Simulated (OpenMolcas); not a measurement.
# B, step by step

We compute a series of 9 runs (ROHF/cc-pVTZ, CASSCF(3,4)/cc-pVTZ, CASPT2(3,4)/cc-pVTZ, CASPT2[IPEA 0](3,4)/cc-pVTZ, SC-NEVPT2(3,4)/cc-pVTZ, PC-NEVPT2(3,4)/cc-pVTZ, MC-PDFT[tPBE](3,4)/cc-pVTZ, MC-PDFT[ftPBE](3,4)/cc-pVTZ, and more) of B. 

The results are computed with OpenMolcas 26.06.

### Step 1. A single-point energy at ROHF/cc-pVTZ (run 1)

Contents of step1.input:

```
* B Hartree-Fock
&GATEWAY
BasLib
$CurrDir
Coord
1
angstrom
B        0.000000       0.000000       0.000000
Basis
cc-pVTZ
Group
NoSym
&SEWARD
&SCF
UHF
Spin
2
PrOrbitals
1
&RASSCF
FileOrb
$Project.UnaOrb
Spin
2
Nactel
1 0 0
Inactive
2
Ras2
1
OutOrbitals
Canonical
OrbListing
Few
```

The basis set cc-pVTZ is read from a file made from the Basis Set Exchange's data (not shown).

Command:

```console
$ export MOLCAS_MEM=1860
$ pymolcas step1.input > step1.log
```

The log of the run:

```text
--- Start Module: gateway ---
[...]
--- Stop Module: gateway /rc=_RC_ALL_IS_WELL_ ---
[...]
      Basis functions           30
[...]
--- Start Module: scf ---
[...]
       Convergence after   8 Iterations
[...]
::    Total SCF energy                                -24.5320678037
[...]
      Total spin, S                                     0.5051781335
[...]
--- Stop Module: scf /rc=_RC_ALL_IS_WELL_ ---
--- Start Module: rasscf ---
[...]
      Number of active orbitals                  1
[...]
      Spin quantum number                      0.5
[...]
      Active orbitals                            1
[...]
      Number of CSFs                             1
[...]
      Number of root(s) required                 1
[...]
      Convergence after  7 iterations
[...]
      printout of CI-coefficients larger than  0.05 for root  1
      energy=     -24.528147
      conf/sym  1     Coeff  Weight
             1  u   1.00000 1.00000
      Natural orbitals and occupation numbers for root  1
      sym 1:   1.000000
      ************************************************************************************************************************
      *                                                    Final results                                                     *
[...]
::    RASSCF root number  1 Total energy:    -24.52814657
[...]
      Total electronic charge=    5.000000
      Total            charge=   -0.000000
[...]
      Dipole Moment (debye):
      Origin of the operator (angstrom)=    0.0000    0.0000    0.0000
                   X= -1.0103E-31               Y=  5.7994E-18               Z=  8.1102E-17           Total=  8.1309E-17
      Quadrupole Moment (debye*angstrom):
[...]
--- Stop Module: rasscf /rc=_RC_ALL_IS_WELL_ ---
[...]
```

It took 1.6 s on 1 thread of Intel Xeon 6975P-C (Granite Rapids), shared host; peak memory 0.37 GiB.

### Step 2. The B atom: the energy at CASSCF(3,4)/cc-pVTZ (run 2)

Contents of step2.input:

```
&gateway
  baslib=$CurrDir
  coord
  1
  angstrom
  B        0.000000       0.000000       0.000000
  basis=cc-pVTZ
  group=NoSym

&seward

&rasscf
  fileorb=$CurrDir/step1.RasOrb
  spin=2
  nactel=3 0 0
  inactive=1
  ras2=4
  orblisting=Few
  orbappear=Compact
```

The basis set cc-pVTZ is read from a file made from the Basis Set Exchange's data (not shown).

Command:

```console
$ export MOLCAS_MEM=1860
$ pymolcas step2.input > step2.log
```

The log of the run:

```text
--- Start Module: gateway ---
[...]
--- Stop Module: gateway /rc=_RC_ALL_IS_WELL_ ---
--- Start Module: seward ---
[...]
      Basis functions           30
--- Stop Module: seward /rc=_RC_ALL_IS_WELL_ ---
--- Start Module: rasscf ---
[...]
      Number of active orbitals                  4
[...]
      Spin quantum number                      0.5
[...]
      Active orbitals                            4
[...]
      Number of CSFs                            20
[...]
      Number of root(s) required                 1
[...]
      Convergence after 10 iterations
[...]
      printout of CI-coefficients larger than  0.05 for root  1
      energy=     -24.562551
      conf/sym  1111     Coeff  Weight
             1  2u00  -0.97207 0.94492
            15  0u20  -0.16595 0.02754
            18  0u02  -0.16595 0.02754
      Natural orbitals and occupation numbers for root  1
      sym 1:   1.889842   1.000000   0.055079   0.055079
      ************************************************************************************************************************
      *                                                    Final results                                                     *
[...]
::    RASSCF root number  1 Total energy:    -24.56255130
[...]
      Total electronic charge=    5.000000
      Total            charge=   -0.000000
[...]
      Dipole Moment (debye):
      Origin of the operator (angstrom)=    0.0000    0.0000    0.0000
                   X= -1.5535E-15               Y=  8.6204E-16               Z= -2.4464E-15           Total=  3.0234E-15
      Quadrupole Moment (debye*angstrom):
[...]
--- Stop Module: rasscf /rc=_RC_ALL_IS_WELL_ ---
[...]
```

Wall time 1.5 s (1 thread of Intel Xeon 6975P-C (Granite Rapids), shared host); peak memory 0.37 GiB.

Run 3 isn't shown in full; the table further down has it.

### Step 3. The B atom: the energy at CASPT2[IPEA 0](3,4)/cc-pVTZ (run 4)

Contents of step4.input:

```
* B CASPT2
>>> EXPORT MOLCAS_PRINT=2

&GATEWAY
 BasLib=$CurrDir
 Coord
 1
 angstrom
 B        0.000000       0.000000       0.000000
 Basis=cc-pVTZ
 Group=NoSym

&SEWARD

&RASSCF
 FileOrb=$CurrDir/step2.RasOrb
 Spin=2
 Nactel=3 0 0
 Inactive=1
 Ras2=4
 OrbListing=Few
 OrbAppear=Compact

&CASPT2
 IPEA=0
 Imaginary=0.1
 Frozen=1
```

The basis set cc-pVTZ is read from a file made from the Basis Set Exchange's data (not shown).

Run the same way, it converges to -24.59370 Eh (log not shown).

Runs 5 to 8 aren't shown in full; the table further down has their settings and results.

### Step 4. The B atom: a single-point energy at MRCI(3,4)/cc-pVTZ (run 9)

Contents of step9.inp:

```
&GATEWAY
  BASLIB=$CurrDir
  COORD
  1
  angstrom
  B        0.000000       0.000000       0.000000
  BASIS=cc-pVTZ
  GROUP=NoSym

&SEWARD

&RASSCF
  FILEORB=$CurrDir/step2.RasOrb
  SPIN=2
  NACTEL=3 0 0
  INACTIVE=1
  RAS2=4
  ORBLISTING=Few
  ORBAPPEAR=Compact

&MOTRA
  LUMORB
  FROZEN=1

&GUGA
  ELECTRONS=3
  SPIN=2
  INACTIVE=0
  ACTIVE=4
  CIALL=1

&MRCI
  SDCI
```

The basis set cc-pVTZ is read from a file made from the Basis Set Exchange's data (not shown).

Run the same way, it converges to -24.59845 Eh (log not shown).

### Step 5. Overview of the runs

```csv
run,level,active rule,inactive,energy (Eh),dipole moment (D) of the reference,wall time
1,ROHF/cc-pVTZ,–,–,-24.528147,0.00,1.6 s
2,"CASSCF(3,4)/cc-pVTZ",full valence,1,-24.562551,0.00,1.5 s
3,"CASPT2(3,4)/cc-pVTZ",full valence,1,-24.589657,0.00,1.4 s
4,"CASPT2[IPEA 0](3,4)/cc-pVTZ",full valence,1,-24.593699,0.00,1.3 s
5,"SC-NEVPT2(3,4)/cc-pVTZ",full valence,1,-24.589831,0.00,1.3 s
6,"PC-NEVPT2(3,4)/cc-pVTZ",full valence,1,-24.589919,0.00,1.2 s
7,"MC-PDFT[tPBE](3,4)/cc-pVTZ",full valence,1,-24.612223,0.00,1.3 s
8,"MC-PDFT[ftPBE](3,4)/cc-pVTZ",full valence,1,-24.622223,0.00,1.8 s
9,"MRCI(3,4)/cc-pVTZ",full valence,1,-24.598450,0.00,1.9 s
```

### Step 6. Summary of results

```
                                     quantity         value
                  B atom, run 9: total energy  -24.59845 Eh
B atom, run 9: dipole moment (CASSCF density)        0.00 D
```

Below the ROHF energy at the same shape and in the same basis (cc-pVTZ): CASSCF(3,4) -34.4 mEh; CASPT2(3,4) -61.5 mEh; CASPT2[IPEA 0](3,4) -65.6 mEh; SC-NEVPT2(3,4) -61.7 mEh; PC-NEVPT2(3,4) -61.8 mEh; MRCI(3,4) -70.3 mEh. Active-space methods hold only the correlation inside their space unless a perturbation or CI step follows. All runs together took 13 s, the longest 1.9 s.
